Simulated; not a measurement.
# HCO on Be(0001): molecular dynamics, part 3 of 3

The plan is to see how the atoms of the slab or sheet move when hot. The start is relaxed first. Runs: 220 steps of 0.5 fs under a Langevin thermostat at 700 K; 270 steps of 0.5 fs under a Nosé-Hoover thermostat at 1400 K. The slab cell is 2×3, 4 layers thick, and the adsorbate is set down on it by hand.

DFT LDA, plane waves, PAW, scalar-relativistic, no spin polarisation.

## Step 11: Positions and forces

Extended XYZ, with forces in eV/Å:

```xyz
27
Lattice="4.580 0.000 0.000 3.435 5.950 0.000 0.000 0.000 17.383" Properties=species:S:1:pos:R:3:forces:R:3 pbc="T T T" time_fs=34.0 T=902 dE=1.5989
Be    0.000    1.322    1.000    0.157    0.100   -0.207
Be    2.290    1.322    1.000   -0.029    0.137    0.174
Be    1.145    3.305    1.000    0.257    0.177    0.022
Be    3.435    3.305    1.000    0.317   -0.036   -0.108
Be    2.290    5.288    1.000    0.020    0.105    0.443
Be    4.580    5.288    1.000    0.075    0.533   -0.142
Be    0.176    0.105    2.891   -0.397   -0.378    0.021
Be    2.413    0.146    3.123   -0.300   -0.571   -0.118
Be    1.028    2.112    2.839    1.373    0.240    0.754
Be    3.585    2.074    2.804   -0.680   -0.570    0.667
Be    2.579    3.967    2.916   -1.036    0.268   -0.030
Be    4.700    4.187    2.721    0.466   -0.802    1.021
Be    0.374    1.136    4.702   -1.856    1.407   -0.553
Be    2.328    1.550    4.785    1.587    0.492   -0.635
Be    1.277    3.693    4.794    0.915   -0.672   -1.924
Be    3.930    3.247    4.635   -1.201   -0.475   -0.152
Be    2.299    5.651    5.381    0.958   -0.489   -0.788
Be    4.582    5.291    4.825    0.115    0.000    0.046
Be    0.051   -0.314    7.504   -2.000   -0.682   -2.976
Be    2.306   -0.160    7.032   -0.406    0.521    1.463
Be    1.432    1.685    6.599   -0.584    0.921    0.528
Be    3.761    1.805    6.515   -0.157   -0.236    0.079
Be    2.468    3.562    6.372    0.930    0.800    0.713
Be    4.803    3.960    6.402   -0.522   -0.805    0.669
C     1.120    1.062    8.161   -0.330   -0.881    0.459
H     0.978    1.743    9.040    0.354    0.068   -0.820
O     0.882   -0.259    8.643    1.973    0.828    1.391
27
Lattice="4.580 0.000 0.000 3.435 5.950 0.000 0.000 0.000 17.383" Properties=species:S:1:pos:R:3:forces:R:3 pbc="T T T" time_fs=67.5 T=1319 dE=1.4533
Be    0.000    1.322    1.000    0.197    0.017   -0.124
Be    2.290    1.322    1.000    0.198    0.078    0.154
Be    1.145    3.305    1.000   -0.106   -0.396   -0.540
Be    3.435    3.305    1.000    0.660   -0.415   -0.472
Be    2.290    5.288    1.000    0.204    1.337   -0.560
Be    4.580    5.288    1.000    0.089    0.111    0.354
Be    0.030   -0.094    3.011    0.150   -0.297   -0.131
Be    2.426   -0.068    3.007   -0.236    0.642    0.085
Be    1.383    2.217    2.951   -0.651   -0.630   -0.742
Be    3.501    2.012    2.856    0.185    0.336   -0.921
Be    2.328    4.078    2.448    0.527   -0.695    1.806
Be    4.790    3.925    2.794   -0.662    0.872   -1.005
Be   -0.062    1.515    4.463    2.103   -0.616    1.179
Be    2.623    1.770    4.568   -1.837   -0.981    1.313
Be    1.589    3.855    4.267   -0.883    0.118    2.142
Be    3.721    3.466    4.405   -0.251    0.471    0.481
Be    2.322    5.723    5.357   -0.068    0.147   -0.046
Be    4.577    5.537    4.929    0.277   -0.115   -0.163
Be    0.086   -0.590    7.402    0.372    0.489    0.136
Be    2.498    0.087    7.659   -0.898   -0.032   -0.636
Be    1.436    2.047    6.488    0.505   -1.118   -0.063
Be    3.771    1.892    6.854    0.812   -0.476    0.075
Be    2.568    3.802    6.573   -0.171   -0.144   -1.097
Be    4.850    3.671    6.330   -0.149    1.320   -0.454
C     0.937    1.387    7.963    0.619   -0.706    2.549
H     1.306    1.836    9.026   -1.471   -0.283   -2.339
O     1.150   -0.163    8.401    0.486    0.965   -0.981
27
Lattice="4.580 0.000 0.000 3.435 5.950 0.000 0.000 0.000 17.383" Properties=species:S:1:pos:R:3:forces:R:3 pbc="T T T" time_fs=101.0 T=1440 dE=1.6835
Be    0.000    1.322    1.000   -0.108   -0.296   -0.046
Be    2.290    1.322    1.000    0.217   -0.025   -0.093
Be    1.145    3.305    1.000    0.160    0.077    0.181
Be    3.435    3.305    1.000   -0.236   -0.195   -0.069
Be    2.290    5.288    1.000   -0.094    0.028    0.195
Be    4.580    5.288    1.000    0.118    0.412    0.117
Be    0.000   -0.174    3.075    0.000    1.334   -0.169
Be    2.234    0.013    2.990    0.483   -0.240    0.420
Be    1.161    1.912    2.739   -0.046    0.567    1.109
Be    3.499    2.029    2.901    0.195   -0.373    0.021
Be    2.284    3.771    2.993   -0.543    0.335   -2.067
Be    4.535    4.026    2.696    0.742   -0.742    0.387
Be    0.367    1.622    4.858   -1.194   -0.379   -1.283
Be    2.435    1.403    4.742    0.145    0.890   -0.111
Be    1.179    3.697    4.732    0.838   -0.349   -0.975
Be    3.446    4.230    4.380    1.206   -1.368    1.344
Be    2.388    5.723    5.124   -0.125    0.171   -0.355
Be    4.766    5.625    4.975   -0.167    0.015    0.063
Be    0.202   -0.212    6.968    0.007    0.110    0.313
Be    2.586    0.054    7.320    0.308   -0.704   -0.728
Be    1.496    2.025    6.686   -0.344    1.183   -1.650
Be    3.805    1.719    6.560    0.105    0.268    0.627
Be    2.647    3.856    6.260   -1.177   -0.005    1.189
Be    4.603    3.897    6.240    0.771   -0.273    0.847
C     0.632    1.266    7.939   -3.040    4.778    2.917
H     0.302    1.923    8.979    0.021   -1.535   -2.792
O     1.512    0.397    8.336    1.754   -3.684    0.607
27
Lattice="4.580 0.000 0.000 3.435 5.950 0.000 0.000 0.000 17.383" Properties=species:S:1:pos:R:3:forces:R:3 pbc="T T T" time_fs=135.0 T=1462 dE=1.8169
Be    0.000    1.322    1.000    0.316    0.187   -0.167
Be    2.290    1.322    1.000   -0.052   -0.124    0.123
Be    1.145    3.305    1.000   -0.012   -0.307   -0.106
Be    3.435    3.305    1.000    0.583   -0.213   -0.272
Be    2.290    5.288    1.000   -0.065    0.827   -0.023
Be    4.580    5.288    1.000    0.080    0.206    0.467
Be    0.069    0.180    2.966    0.247   -1.433   -0.590
Be    2.396   -0.042    3.110   -0.182    0.483   -0.717
Be    1.201    2.137    2.984    0.310   -0.480   -1.528
Be    3.494    2.003    2.785   -0.434    0.595    0.198
Be    2.384    4.035    2.567   -0.165   -0.293    2.040
Be    4.702    3.840    2.814   -0.700    1.068    0.240
Be    0.022    1.497    4.444    0.427    0.958    1.968
Be    2.217    1.603    4.629    1.135   -1.010    0.717
Be    1.184    3.333    4.660    0.013    1.329    0.603
Be    3.566    3.552    4.820   -0.010   -0.064   -0.300
Be    2.438    5.787    4.795   -0.150   -1.089    0.712
Be    4.961    5.554    5.043   -1.635   -0.777   -0.682
Be    0.255    0.172    6.761   -1.776   -1.454   -1.123
Be    2.273   -0.090    6.976    2.677   -0.457   -1.183
Be    0.948    2.164    6.548    0.739    1.055   -0.799
Be    3.368    2.204    6.555    0.290   -0.169   -0.644
Be    2.283    4.080    6.831    0.680   -0.086   -0.875
Be    4.724    4.074    6.774   -1.052   -0.302   -0.921
C     0.568    1.300    7.984   -5.053    2.596    3.299
H    -0.100    1.374    9.075    1.762    0.160   -2.981
O     1.639    0.625    8.048    2.028   -1.205    2.542
```

On run 2: Against a set 1400 K the second half averages 1410 K with a spread of 115 K (in equilibrium 21 atoms would scatter by about 249 K, over a far longer run). The conserved energy strays from its start by at most 0.26 meV/atom, 0.2 % of the mean kinetic energy, so a step of 0.5 fs is short enough over this time. The atom that moves most swings out by 1.60 Å (the median distance to the nearest neighbour, bonds to H left out, is 2.09 Å), and none ends a neighbour distance from its start.

## Step 12: Results

This closing draws on all 3 parts.

| quantity | value |
| --- | --- |
| relaxation of the start | 5 moves, 0.888 eV lower |
| run 1: length | 220 steps of 0.5 fs |
| run 1: temperature, first and last step | 700 and 603 K |
| run 1: temperature, second half | mean 547 K, from 419 to 701 K |
| run 1: potential energy, second half | +57 meV/atom from this run's first step |
| run 1: mean square displacement, second half | O 0.228, H 0.193, C 0.092, Be 0.077 Å² |
| run 2: length | 270 steps of 0.5 fs |
| run 2: temperature, first and last step | 1400 and 1462 K |
| run 2: temperature, second half | mean 1410 K, from 1190 to 1706 K |
| run 2: potential energy, second half | +63 meV/atom from this run's first step |
| run 2: largest change of the conserved energy | 0.26 meV/atom |
| run 2: mean square displacement, second half | H 1.4, O 1.2, C 0.946, Be 0.224 Å² |

**Reading.** Mean temperatures of the second halves: 547 K, 1410 K. In the last run: the atom that moves most swings out by 1.60 Å (the median distance to the nearest neighbour, bonds to H left out, is 2.09 Å), and none ends a neighbour distance from its start. 135 fs on 27 atoms is far too short and small for converged averages. The nuclei move classically, without zero-point motion, which matters most for hydrogen. The cell holds an odd number of electrons and spin is off, so an unpaired electron is smeared over both spins. The settings are cheap ones for dynamics (low accuracy level or one k-point).

Wall time of the runs with 27 atoms in the input: LDA relaxation, 53 s; LDA dynamics run (2 runs), 8.7 to 13 min each. They ran on one thread of Arm Neoverse V1. Launch command: `dft run input.yaml --threads 1 --pin off --max-ram 3072MiB --backend cpu --events-out ev --progress --plain --runs-dir out`. This isn't a like-for-like benchmark. The hosts were shared, and the program was a development build.
